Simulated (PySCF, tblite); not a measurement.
# C₅H₆FPSe: geometry, infrared bands and NMR shifts

Wanted: the infrared bands and NMR shifts of C₅H₆FPSe (`CC1=C(F)[P@@H](=[Se])C=C1`), by calculation.

Programs: tblite 0.8.0 and PySCF 2.14.0, with density-fitted response routines of our own. Each step states its level of theory. These are calculated values for one molecule in the gas phase, unless marked as measured. Atoms count from 0, in the outputs and in this text.

**1. The molecule as given**

14 atoms, charge 0, multiplicity 1; geometry from: force field or distance geometry start.

Bonds of the start (Å): C0–C1 1.54, C1–C2 1.30, C2–F3 1.35, C2–P4 1.82, P4–Se5 1.86, P4–C6 1.81, C6–C7 1.31, C7–C1 1.41, C0–H8 1.09, C0–H9 1.12, C0–H10 1.09, P4–H11 1.43, C6–H12 1.10, C7–H13 1.11.

**2. Relaxing the molecule with GFN2-xTB**

What the job is given:

```
{"job": {"kind": "relax", "xc": "GFN2-xTB", "basis": "xTB"}, "charge": 0, "multiplicity": 1}
C      2.088300     0.109600     0.367900
C      0.575000     0.082400     0.105800
C     -0.040100    -1.061400     0.001200
F      0.437500    -2.319800     0.058600
P     -1.804200    -0.712900    -0.287000
Se    -2.893300    -1.866300     0.688500
C     -1.480600     1.066000    -0.225800
C     -0.199900     1.250200    -0.000900
H      2.441200    -0.906600     0.528200
H      2.541800     0.512100    -0.569700
H      2.311500     0.716900     1.250400
H     -1.953500    -0.998400    -1.681100
H     -2.239000     1.854000    -0.330900
H      0.214600     2.273800     0.072900
```

On the command line:

```
OMP_NUM_THREADS=1 python probes_run.py task.json out
```

This one command runs all jobs of the session in turn.

**Question.** This job is followed by: GFN2-xTB harmonic vibrations, gas phase; GIAO PBE0/pcSseg-1 NMR shielding, non-relativistic, gas phase. Predict these results of the whole session: strongest single infrared mode (GFN2-xTB); zero-point energy (GFN2-xTB); 13C shifts against TMS (PBE0/pcSseg-1); 1H shifts against TMS (PBE0/pcSseg-1, means over atoms taken as alike); 19F shifts against CFCl3 (PBE0/pcSseg-1); 31P shifts against H3PO4 (PBE0/pcSseg-1); 77Se shifts against Me2Se (PBE0/pcSseg-1); surface potential, least and greatest.

The runs gave:

```
                                                              quantity                                 value
                             strongest single infrared mode (GFN2-xTB)                 2164 cm⁻¹, 249 km/mol
                                          zero-point energy (GFN2-xTB)                         58.5 kcal/mol
                                13C shifts against TMS (PBE0/pcSseg-1)  173.3, 150.0, 133.0, 128.3, 14.0 ppm
1H shifts against TMS (PBE0/pcSseg-1, means over atoms taken as alike)            7.77, 6.81, 5.89, 2.07 ppm
                              19F shifts against CFCl3 (PBE0/pcSseg-1)                            -141.9 ppm
                              31P shifts against H3PO4 (PBE0/pcSseg-1)                              -9.6 ppm
                             77Se shifts against Me2Se (PBE0/pcSseg-1)                              -625 ppm
                                 surface potential, least and greatest                    -1.21 V and 1.37 V
```

**Reading.** The optimisation took 92 steps and gained 1.329 eV; among the close pairs (by a distance rule), P4–Se5 changed most, from 1.862 to 2.076 Å. No mode is imaginary among the 36: a minimum at this level. The strongest single mode, at 2164 cm⁻¹, moves mainly H11. Unscaled tight-binding wavenumbers are off by several per cent, some by more. Its intensities can rank the bands wrongly. At PBE0/pcSseg-1: The widest tensor belongs to Se5: span 589 ppm, with a paramagnetic part of -615 ppm. By nearest atom (PBE0/pcSseg-1), the HOMO sits on Se5 77 %; P4 6 % and the LUMO on C2, C6, C7 about 18 % each; C1 11 %. Spin-orbit coupling is left out, which matters for shieldings and couplings at and beside the heavy atoms.

Timing: one of the runs behind this, the PBE0/pcSseg-1 NMR shielding run (14 atoms in its input), took 2 min of wall time on one thread (processor not recorded).
